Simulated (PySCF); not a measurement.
# C₈H₇N+ (doublet): open-shell or spin-flip excitations

Computed with PySCF 2.14.0 and routines of our own; the level stands in each step. Atoms count from 0.

## 1. The system as given

16 atoms, charge 1, multiplicity 2; geometry from: GFN2-xTB.

## 2. Open-shell or spin-flip excitations: unrestricted TDA CAM-B3LYP/def2-SVP

Job settings and geometry (Å):

```
{"job": {"kind": "uabs", "xc": "CAM-B3LYP", "basis": "def2-SVP", "nstates": 10, "tda": true}, "charge": 1, "multiplicity": 2}
C      3.590926    -0.693988    -0.195863
C      2.431317    -0.373566    -0.118300
C      1.079658     0.013227    -0.027326
C      0.772002     1.385780     0.168685
C     -0.554164     1.803320     0.261230
C     -1.574139     0.888807     0.165176
C     -1.282059    -0.499674    -0.032749
N     -2.281872    -1.375660    -0.126812
C      0.060947    -0.915091    -0.126399
H      4.602615    -0.975410    -0.262911
H      1.580413     2.097732     0.242668
H     -0.776218     2.848817     0.408575
H     -2.605831     1.199279     0.237124
H     -3.244521    -1.076492    -0.060680
H     -2.098290    -2.359352    -0.267073
H      0.291620    -1.958784    -0.276755
```

Method: unrestricted TDA CAM-B3LYP/def2-SVP, vertical, gas phase, core orbitals frozen in the response.

Command:

```sh
$ OMP_NUM_THREADS=1 python excited_run.py task.json out
```

One launch serves the whole session: the jobs run in the order shown.

**Question.** How long does this first job take on 1 thread of Arm Neoverse V1, shared host, and how much memory does it need?

About 75 s, with a peak of 0.69 GiB.
